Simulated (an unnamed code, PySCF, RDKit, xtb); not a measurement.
**Solving C2H3LiMg, step by step**

Given the formula C2H3LiMg and nothing else, which arrangement of the atoms is the most stable in the gas at 298.15 K, and what are its properties?

Plan: many cheap relaxations first (GFN2-xTB), then density-functional screening, relaxation at PBE-D3(BJ)/def2-SVP, vibrations and a final energy. The numbers are computed, not measured.

7 further runs of the same task are left out: 7 set aside as unsound or not needed.

## Step 1: Drawing up candidates

All bonding patterns within simple valence rules are listed by program: one Lewis structure each, at most two rings and one unusual centre or charged pair. O–O, O–halogen and N–halogen bonds and N–N–N chains are not drawn. That gives 26 candidates.

c027 [Li][Mg][C]C; c053 [Li][C@H]([CH])[MgH]; c059 [Li][C](=C)[MgH]; c091 [Li][C@H]([CH])[MgH] (triplet); c118 [MgH][C+]1[Li-][CH2]1; c160 [Li]/[CH]=[CH]/[MgH]; c198 [MgH][C@@H]1[Li-][CH+]1; c211 [Li][CH2][C][MgH]; c227 [Li][C@@H]1[CH2][Mg]1; c315 [Li-]1[CH+][Mg][CH2]1; c326 [Li]/[CH]=[CH]\[MgH]; c366 [Li][CH2][Mg][CH]; c380 [Li][Mg][CH2][CH]; c427 [Li][C][CH2][MgH] (triplet); c446 [Li][Mg][CH2][CH] (triplet); c457 [Li][CH2][Mg][CH] (triplet); c464 C[C+]1[Li-][Mg]1; c501 C=[C+][Li-][MgH]; c503 [Li][Mg][CH]=C; c504 [Li][C][Mg][CH3] (triplet); c606 [Li][Mg-]1[CH+][CH2]1; c748 [Li][C][CH2][MgH]; c757 [Li-]1[CH+][CH2][Mg]1; c774 [Li][Mg][C]C (triplet); c908 [Li][C][Mg][CH3]; c964 [Li][CH2][C][MgH] (triplet).

Candidates are built by distance geometry, with a force field where one applies, in up to four conformers (letters a to d). 10 starts with atoms placed at random are added, to find patterns that the rules miss.

## Step 2: Cheap relaxation of all starts

All 36 starts are relaxed the same way. One of them, c503a (enumerated, embedded by distance geometry and UFF), in full:

Contents of start.xyz:

```xyz
7
c503a
C     -3.098257    -2.002774     0.388639
C     -2.007931    -1.181782     0.250484
Li    -5.136187    -2.569330     4.816702
Mg    -3.967087    -2.235236     2.324853
H     -3.527592    -2.437221    -0.461495
H     -1.562599    -0.729919     1.154274
H     -1.539848    -1.072267    -0.692237
```

The run is started by

```console
$ xtb start.xyz --gfn 2 --opt
```

What it wrote, cut to the lines that bear on the results:

```text
* xtb version 6.7.1
[...]
          :  # basis functions                  25          :
[...]
          :  # electrons                        14          :
[...]
          :  Hamiltonian                  GFN2-xTB          :
[...]
          :  net charge                          0          :
          :  unpaired electrons                  0          :
[...]
   *** convergence criteria satisfied after 21 iterations ***
[...]
   *** GEOMETRY OPTIMIZATION CONVERGED AFTER 16 ITERATIONS ***
[...]
   *** convergence criteria satisfied after 3 iterations ***
[...]
         ::                     SUMMARY                     ::
         :::::::::::::::::::::::::::::::::::::::::::::::::::::
         :: total energy              -6.517275834360 Eh    ::
         :: gradient norm              0.000351410475 Eh/a0 ::
         :: HOMO-LUMO gap              2.711335169272 eV    ::
         ::.................................................::
         :: SCC energy                -6.620435731091 Eh    ::
         :: -> isotropic ES            0.032833479127 Eh    ::
         :: -> anisotropic ES          0.007803892543 Eh    ::
         :: -> anisotropic XC         -0.005964168478 Eh    ::
         :: -> dispersion             -0.002949574035 Eh    ::
         :: repulsion energy           0.103159896731 Eh    ::
         :: add. restraining           0.000000000000 Eh    ::
         :: total charge              -0.000000000000 e     ::
         :::::::::::::::::::::::::::::::::::::::::::::::::::::
[...]
         7        2.0000           -0.2597244              -7.0675 (HOMO)
         8                         -0.1600846              -4.3561 (LUMO)
[...]
     #   Z          covCN         q      C6AA      α(0)
     1   6 C        2.694    -0.231    34.177     9.568
     2   6 C        3.247    -0.092    29.215     8.753
     3   3 Li       0.924     0.161    44.550    20.477
     4  12 Mg       2.175     0.251   110.361    24.494
     5   1 H        0.923    -0.022     3.469     2.913
     6   1 H        0.961    -0.034     3.723     3.016
     7   1 H        0.924    -0.033     3.706     3.010
[...]
     #   Z sym  total        # sym  WBO       # sym  WBO       # sym  WBO
 ---------------------------------------------------------------------------
     1   6 C    3.670 --     2 C    1.969     5 H    0.950     4 Mg   0.617
                             3 Li   0.115
     2   6 C    3.967 --     1 C    1.969     7 H    0.955     6 H    0.901
                             4 Mg   0.132
     3   3 Li   1.021 --     4 Mg   0.894     1 C    0.115
     4  12 Mg   1.757 --     3 Li   0.894     1 C    0.617     2 C    0.132
     5   1 H    0.992 --     1 C    0.950
     6   1 H    0.999 --     2 C    0.901
     7   1 H    0.996 --     2 C    0.955
 ---------------------------------------------------------------------------
[...]
molecular dipole:
                 x           y           z       tot (Debye)
 q only:       -0.960      -0.237       2.337
   full:       -0.726       0.139       3.424       8.902
molecular quadrupole (traceless):
[...]
          | TOTAL ENERGY               -6.517275834360 Eh   |
          | GRADIENT NORM               0.000351410475 Eh/α |
          | HOMO-LUMO GAP               2.711335169272 eV   |
           -------------------------------------------------
[...]
```

## Step 3: Distinct minima at GFN2-xTB

36 of the 36 relaxations converged; 12 ended on a minimum already found. 24 distinct structures remain, the lowest 22 here:

```
label             start               SMILES after     spin  energy (kcal/mol)           note
 c470            random    [CH]1[LiH]2[MgH][C]12 ‡  singlet                0.0               
 c153            random      [CH][C]1[LiH][MgH]1 ‡  singlet                0.6               
 c615  random and drawn      [Mg][LiH]1[CH][CH]1 ‡  singlet               20.6               
 c122            random      [CH][CH]1[LiH][Mg]1 ‡  singlet               21.4               
c227a             drawn        [CH2][CH][Li][Mg] ‡  singlet               28.5  bonds changed
c757a             drawn        [CH2][CH][Li][Mg] ‡  singlet               28.6  bonds changed
c503a             drawn             [Li][Mg][CH]=C  singlet               30.2               
 c465  random and drawn        [CH2][CH][Li][Mg] ‡  singlet               31.3               
c053a             drawn      [MgH][Li]1[CH][CH]1 ‡  singlet               38.2  bonds changed
c160a  drawn and random      [MgH][CH]1[Li][CH]1 ‡  singlet               41.6  bonds changed
c748a  drawn and random      [CH2][C]1[Li][MgH]1 ‡  singlet               45.4  bonds changed
c211a             drawn      [MgH][C]1[Li][CH2]1 ‡  singlet               47.2  bonds changed
c198a             drawn  [Li]12[CH]3[CH]1[MgH]23 ‡  singlet               53.3  bonds changed
c501a             drawn    [CH2]1[Li]2[MgH][C]12 ‡  singlet               56.2  bonds changed
c446a             drawn      [CH2][CH]1[Li][Mg]1 ‡  triplet               71.2  bonds changed
c427a             drawn      [CH2][C]1[Li][MgH]1 ‡  triplet               73.2  bonds changed
c464a             drawn       [CH3][C]1[Li][Mg]1 ‡  singlet               78.1               
c091a             drawn    [H]1[Li][MgH][CH][C]1 ‡  triplet               78.3  bonds changed
c964a             drawn      [MgH][C]1[Li][CH2]1 ‡  triplet               91.4  bonds changed
c027a             drawn               [Li][Mg][C]C  singlet              101.1               
c774a             drawn               [Li][Mg][C]C  triplet              102.8               
c457a             drawn    [CH]1[Li]2[CH2][Mg]12 ‡  triplet              139.0  bonds changed
```

‡ marks the bonded skeleton alone, with all bonds drawn single: no Lewis structure was assigned that passes a check against the bond lengths.

GFN2-xTB has no spin polarisation, so it can't rank spin states and is rough for open shells.

## Step 4: Screening with a density functional

A choice of the minima (the low ones first, few conformers of a pattern, up to a cap) and the lowest that fell apart get a single point at r2SCAN-D4/def2-SVP on the tight-binding geometry, and one at HF/STO-3G for comparison. The lowest singlets are also tried as triplets at the same geometry (label ending in t). The first, c470:

Contents of input.yaml:

```yaml
crystal:
  periodic: [false, false, false]
  atoms:
    - {symbol: C, position_ang: [1.225929, 0.592918, 0.333449]}
    - {symbol: C, position_ang: [0.607622, 1.314097, 1.084361]}
    - {symbol: Li, position_ang: [-0.733774, -0.255092, -0.118314]}
    - {symbol: Mg, position_ang: [1.714698, -0.894592, -1.031704]}
    - {symbol: H, position_ang: [-1.363863, -1.246068, -0.898932]}
    - {symbol: H, position_ang: [0.224770, 2.017593, 1.778736]}
    - {symbol: H, position_ang: [2.624858, -1.833776, -1.959087]}
basis:
  gaussian:
    orbitals: def2-SVP
total_charge: 0
hamiltonian:
  xc: r2scan
  dispersion: d4
scf:
  lower_state_search: off
```

The run is started by

```console
$ dft run input.yaml --threads 1 --pin off --max-ram 2610MiB --events-out events.jsonl --progress --plain --runs-dir runs
```

What it wrote, cut to the lines that bear on the results:

```text
Warning: RAYON_NUM_THREADS=1 ignored (pool sized by the plan → 1); use --threads N
Functional definition: r2SCAN
  name "r2SCAN"
[...]
805 factors; their error is unknown
[...]
mean field -7762.97865275 eV, -285.2842035526 hartree, gradient 3.5e-6 eV, S^2 0.000000; 0 other end points of the search recorded, 0 dependent functions left out
reference -7762.97867383 eV, -285.2842043274 hartree; 15, 15 occupied and 55, 55 virtual orbitals, 805 factors
Total energy: -7763.00576375 eV, -285.2851998636 hartree
Checks for a lower state left out: stability, starts, cluster_reference, orbital_swaps, neighbouring_geometries, increment
```

It took 5.1 s on 1 thread of AMD EPYC (Zen 3), shared host.

Relative energies in kcal/mol, each column from its lowest structure that stays in one piece:

```
 label                   SMILES     spin  GFN2-xTB  HF/STO-3G  r2SCAN-D4/def2-SVP
 c227a      [CH2][CH][Li][Mg] ‡  singlet      28.5        4.8                 0.0
 c757a      [CH2][CH][Li][Mg] ‡  singlet      28.6        3.4                 0.4
  c153    [CH][C]1[LiH][MgH]1 ‡  singlet       0.6        2.6                21.5
  c470  [CH]1[LiH]2[MgH][C]12 ‡  singlet       0.0        0.0                22.6
c227at      [CH2][CH][Li][Mg] ‡  triplet         –          –                37.0
  c615    [Mg][LiH]1[CH][CH]1 ‡  singlet      20.6       34.7                44.5
  c122    [CH][CH]1[LiH][Mg]1 ‡  singlet      21.4       76.0                56.1
 c153t    [CH][C]1[LiH][MgH]1 ‡  triplet         –          –               106.2
```

‡ marks the bonded skeleton alone, with all bonds drawn single: no Lewis structure was assigned that passes a check against the bond lengths.

## Step 5: Relaxing the best candidates

3 candidates are relaxed at PBE-D3(BJ)/def2-SVP (chosen among the lowest in one piece). The first, c227a:

Contents of input.yaml:

```yaml
basis:
  gaussian: {orbitals: def2-SVP}
crystal:
  periodic: [false, false, false]
  atoms:
    - {symbol: C, position_ang: [-3.355166, -1.411960, 0.451834]}
    - {symbol: C, position_ang: [-2.662796, -1.111184, 1.544814]}
    - {symbol: Li, position_ang: [-3.313516, -3.254298, -0.379321]}
    - {symbol: Mg, position_ang: [-3.182304, -3.995396, 2.004307]}
    - {symbol: H, position_ang: [-3.733733, -0.496813, -0.031478]}
    - {symbol: H, position_ang: [-2.484807, -0.101595, 1.926071]}
    - {symbol: H, position_ang: [-2.186519, -1.904783, 2.163554]}
hamiltonian: {xc: pbe, dispersion: d3bj}
scf: {lower_state_search: off}
relax: {f_tol: 0.003}
```

The run is started by

```console
$ dft run input.yaml --threads 1 --pin off --max-ram 2610MiB --events-out events.jsonl --progress --plain --runs-dir runs
```

What it wrote, cut to the lines that bear on the results:

```text
Warning: RAYON_NUM_THREADS=1 ignored (pool sized by the plan → 1); use --threads N
[...]
Functional definition: PBE
  name "PBE"
[...]
805 factors; their error is unknown
[...]
mean field -7759.47065505 eV, -285.1552870151 hartree, gradient 4.1e-6 eV, S^2 0.000000; 0 other end points of the search recorded, 0 dependent functions left out
[...]
reference -7759.47070945 eV, -285.1552890143 hartree; 15, 15 occupied and 55, 55 virtual orbitals, 805 factors
relax step   1: F+E_penalty+E_count = -7759.62715167 eV  Δ(F+E_penalty+E_count) = +0.000e0 eV  max|allowed force component| = 9.818e-1 eV/Å  Δτ_max = 0.0000 Å  (19 SCF iters, accepted)
[...]
relax step   6: F+E_penalty+E_count = -7759.86261902 eV  Δ(F+E_penalty+E_count) = -5.579e-3 eV  max|allowed force component| = 1.872e-1 eV/Å  Δτ_max = 0.1070 Å  (20 SCF iters, accepted)
[...]
relax step  20: F+E_penalty+E_count = -7759.89412993 eV  Δ(F+E_penalty+E_count) = -5.142e-7 eV  max|allowed force component| = 5.147e-4 eV/Å  Δτ_max = 0.0005 Å  (12 SCF iters, accepted)
Total energy: -7759.89418930 eV, -285.1708516116 hartree
Atom 0 at    -3.297209    -1.654960     0.657623 Å, force     0.000515     0.000079     0.000253 eV/Å
Atom 1 at    -2.428998    -1.052566     1.521986 Å, force     0.000019    -0.000375     0.000386 eV/Å
Atom 2 at    -2.795230    -3.198059    -0.525349 Å, force    -0.000164    -0.000250    -0.000083 eV/Å
Atom 3 at    -4.151675    -3.774612     1.772479 Å, force     0.000110     0.000183    -0.000208 eV/Å
Atom 4 at    -4.170317    -0.995229     0.420942 Å, force    -0.000378     0.000055    -0.000130 eV/Å
Atom 5 at    -2.558872    -0.032271     1.940328 Å, force    -0.000041     0.000176    -0.000095 eV/Å
Atom 6 at    -1.516539    -1.568332     1.891773 Å, force    -0.000061     0.000132    -0.000123 eV/Å
Dipole moment:     0.370269     0.024504    -0.673996 e Å
Checks for a lower state left out: stability, starts, cluster_reference, orbital_swaps, neighbouring_geometries, increment
```

Wall time 70 s (1 thread of AMD EPYC (Zen 3), shared host).

Energy change by step (eV): 0.0000, -0.1948, -0.1930, -0.2190, -0.2299, -0.2355, -0.2448, -0.2547, -0.2542, -0.2604, -0.2634, -0.2644, -0.2661, -0.2667, -0.2669, -0.2670, -0.2670, -0.2670, -0.2670, -0.2670.

After the run. Bond lengths: C1–C2 1.365 Å, C1–Li3 2.008 Å, C1–Mg4 2.543 Å, C1–H5 1.120 Å, C2–H6 1.110 Å, C2–H7 1.111 Å. Angles: C2–C1–Li3 123.6°, C2–C1–Mg4 107.7°, Li3–C1–Mg4 72.6°, C1–C2–H6 124.7°, C1–C2–H7 121.9°, C2–C1–H5 111.7°, Li3–C1–H5 121.5°, Mg4–C1–H5 108.8°, H6–C2–H7 113.4°.

## Step 6: Ranking at PBE-D3(BJ)/def2-SVP

```
label     spin  r2SCAN-D4/def2-SVP (kcal/mol)  PBE-D3(BJ)/def2-SVP, relaxed (kcal/mol)  time                                 note
c757a  singlet                            0.4                                      0.0  91 s                same minimum as c227a
c227a  singlet                            0.0                                      0.0  70 s  rearranged to [CH2][CH]1[Li][Mg]1 ‡
 c153  singlet                           21.5                                      1.2  50 s                            H-bridged
```

‡ marks the bonded skeleton alone, with all bonds drawn single: no Lewis structure was assigned that passes a check against the bond lengths.

c757a: Bond lengths: C1–C2 1.365 Å, C1–Li3 2.008 Å, C1–Mg4 2.542 Å, C1–H5 1.120 Å, C2–H6 1.110 Å, C2–H7 1.111 Å. Angles: C2–C1–Li3 123.5°, C2–C1–Mg4 107.7°, Li3–C1–Mg4 72.6°, C1–C2–H6 124.7°, C1–C2–H7 121.9°, C2–C1–H5 111.7°, Li3–C1–H5 121.6°, Mg4–C1–H5 108.8°, H6–C2–H7 113.4°.

c227a: Bond lengths: C1–C2 1.365 Å, C1–Li3 2.008 Å, C1–Mg4 2.543 Å, C1–H5 1.120 Å, C2–H6 1.110 Å, C2–H7 1.111 Å. Angles: C2–C1–Li3 123.6°, C2–C1–Mg4 107.7°, Li3–C1–Mg4 72.6°, C1–C2–H6 124.7°, C1–C2–H7 121.9°, C2–C1–H5 111.7°, Li3–C1–H5 121.5°, Mg4–C1–H5 108.8°, H6–C2–H7 113.4°.

c153: Bond lengths: C1–C2 1.247 Å, C1–Li3 2.086 Å, C1–Mg4 2.194 Å, Mg4–H5 1.718 Å, Li3–H6 1.732 Å, Mg4–H6 1.874 Å, C2–H7 1.086 Å. Angles: C2–C1–Li3 84.9°, C2–C1–Mg4 163.5°, Li3–C1–Mg4 78.5°, Li3–H6–Mg4 97.4°, C1–C2–H7 172.6°, C1–Li3–H6 95.8°, C1–Mg4–H5 137.5°, C1–Mg4–H6 88.3°, H5–Mg4–H6 134.2°. H6 bridges Li3 and Mg4 (1.732 and 1.874 Å).

## Step 7: Vibrations and thermal terms

The lowest few in one piece go on as finalists. Harmonic vibrations at PBE-D3(BJ)/def2-SVP test each finalist and give the zero-point energy and the thermal terms. The first, c227a:

Contents of input.yaml:

```yaml
crystal:
  periodic: [false, false, false]
  atoms:
    - symbol: C
      position_ang: [-3.297209, -1.654960, 0.657623]
    - symbol: C
      position_ang: [-2.428998, -1.052566, 1.521986]
    - symbol: Li
      position_ang: [-2.795230, -3.198059, -0.525349]
    - symbol: Mg
      position_ang: [-4.151675, -3.774612, 1.772479]
    - symbol: H
      position_ang: [-4.170317, -0.995229, 0.420942]
    - symbol: H
      position_ang: [-2.558872, -0.032271, 1.940328]
    - symbol: H
      position_ang: [-1.516539, -1.568332, 1.891773]
basis:
  gaussian:
    orbitals: def2-SVP
phonons: {}
hamiltonian:
  xc: pbe
  dispersion: d3bj
scf:
  lower_state_search: "off"
```

The run is started by

```console
$ dft run input.yaml --threads 1 --pin off --max-ram 2610MiB --events-out events.jsonl --progress --plain --runs-dir runs
```

What it wrote, cut to the lines that bear on the results:

```text
Warning: RAYON_NUM_THREADS=1 ignored (pool sized by the plan → 1); use --threads N
[... 2 set-up lines as earlier in the session ...]
[...]
805 factors; their error is unknown
[...]
mean field -7759.75584732 eV, -285.1657676376 hartree, gradient 6.0e-6 eV, S^2 0.000000; 0 other end points of the search recorded, 0 dependent functions left out
[...]
reference -7759.75590654 eV, -285.1657698139 hartree; 15, 15 occupied and 55, 55 virtual orbitals, 805 factors
[...]
805 factors; their error is unknown
mean field -7759.75567250 eV, -285.1657612132 hartree, gradient 1.6e-6 eV, S^2 0.000000; 0 other end points of the search recorded, 0 dependent functions left out
[...]
reference -7759.75573173 eV, -285.1657633898 hartree; 15, 15 occupied and 55, 55 virtual orbitals, 805 factors
[...]
805 factors; their error is unknown
[...]
Total energy: -7759.89418616 eV, -285.1708514962 hartree
Atom 0 at    -3.297209    -1.654960     0.657623 Å, force     0.000595     0.000128     0.000190 eV/Å
Atom 1 at    -2.428998    -1.052566     1.521986 Å, force    -0.000027    -0.000403     0.000396 eV/Å
Atom 2 at    -2.795230    -3.198059    -0.525349 Å, force    -0.000177    -0.000233    -0.000063 eV/Å
Atom 3 at    -4.151675    -3.774612     1.772479 Å, force     0.000128     0.000156    -0.000161 eV/Å
Atom 4 at    -4.170317    -0.995229     0.420942 Å, force    -0.000388     0.000087    -0.000131 eV/Å
Atom 5 at    -2.558872    -0.032271     1.940328 Å, force    -0.000057     0.000162    -0.000101 eV/Å
Atom 6 at    -1.516539    -1.568332     1.891773 Å, force    -0.000074     0.000105    -0.000131 eV/Å
Dipole moment:     0.370269     0.024504    -0.673996 e Å
Vibrations: 75.30 125.64 172.47 217.32 321.70 572.08 921.39 933.81 1040.93 1209.17 1358.22 1537.48 2915.53 2973.68 3039.71 cm⁻¹, zero-point energy 1.079557 eV
Checks for a lower state left out: stability, starts, cluster_reference, orbital_swaps, neighbouring_geometries, increment
```

Run time: 2 min. Hardware: 1 thread of AMD EPYC (Zen 3), shared host.

## Step 8: Zero-point energy and free-energy terms

At 298.15 K and 1 atm, ideal gas, rigid rotor and harmonic oscillator:

```
label                     SMILES     spin  point group  lowest mode (cm⁻¹)  zero-point (kcal/mol)  G − E (kcal/mol)
c227a      [CH2][CH]1[Li][Mg]1 ‡  singlet           C1                  75                   24.9               6.1
 c153  [H]1[MgH][C]2[CH][Li]12 ‡  singlet           Cs                 149                   18.9               1.2
```

Chiral structures get −RT ln 2 for their mirror image.

‡ marks the bonded skeleton alone, with all bonds drawn single: no Lewis structure was assigned that passes a check against the bond lengths.

## Step 9: Energies at the top level

Single points at CCSD(T)/def2-TZVPP on the refined geometries decide the order.

c227a, CCSD(T)/def2-TZVPP:

Edit input.yaml of step 7 so:

```diff
@@ -18,9 +18,5 @@
 basis:
-  gaussian:
-    orbitals: def2-SVP
-phonons: {}
-hamiltonian:
-  xc: pbe
-  dispersion: d3bj
-scf:
-  lower_state_search: "off"
+  gaussian: {orbitals: def2-TZVPP}
+total_charge: 0
+magnetization: {spin_polarized: false}
+correlation: {method: ccsd_t, frozen_orbitals: {Li: 0, Mg: 1, C: 1, H: 0}}
```

The run is started by

```console
$ dft run input.yaml --threads 1 --pin off --max-ram 2610MiB --events-out events.jsonl --progress --plain --runs-dir runs
```

What it wrote, cut to the lines that bear on the results:

```text
Warning: RAYON_NUM_THREADS=1 ignored (pool sized by the plan → 1); use --threads N
Functional definition: HF
  name "HF"
[...]
1037 factors; integrals over basis functions are off by at most 9.9e-4 eV
[...]
mean field -7741.77518109 eV, -284.5049903414 hartree, gradient 8.6e-6 eV, S^2 0.000000; 1 other end points of the search recorded, 0 dependent functions left out; unrestricted orbitals would lower it
3 core orbitals not correlated: weight in the atoms' cores, before any rotation towards them, 1.000 or more for the frozen orbitals, at most 0.000 for the correlated occupied ones
reference -7741.77518109 eV, -284.5049903414 hartree; 12, 12 occupied and 140, 140 virtual orbitals, 1037 factors
second order -15.49507535 eV of doubles, -0.00000000 eV of singles
cycle   1  -16.02286668 eV  change   -5.3e-1 eV  update   9.7e-2
[...]
cycle  12  -16.50120110 eV  change    7.8e-7 eV  update   8.4e-6
perturbative correction -0.58422077 eV, -0.0214697174 hartree
Total energy: -7758.86060297 eV, -285.1328680144 hartree
```

Wall time 2 min (1 thread of AMD EPYC (Zen 3), shared host); peak memory 1.3 GiB.

[end of part 1 of 2]
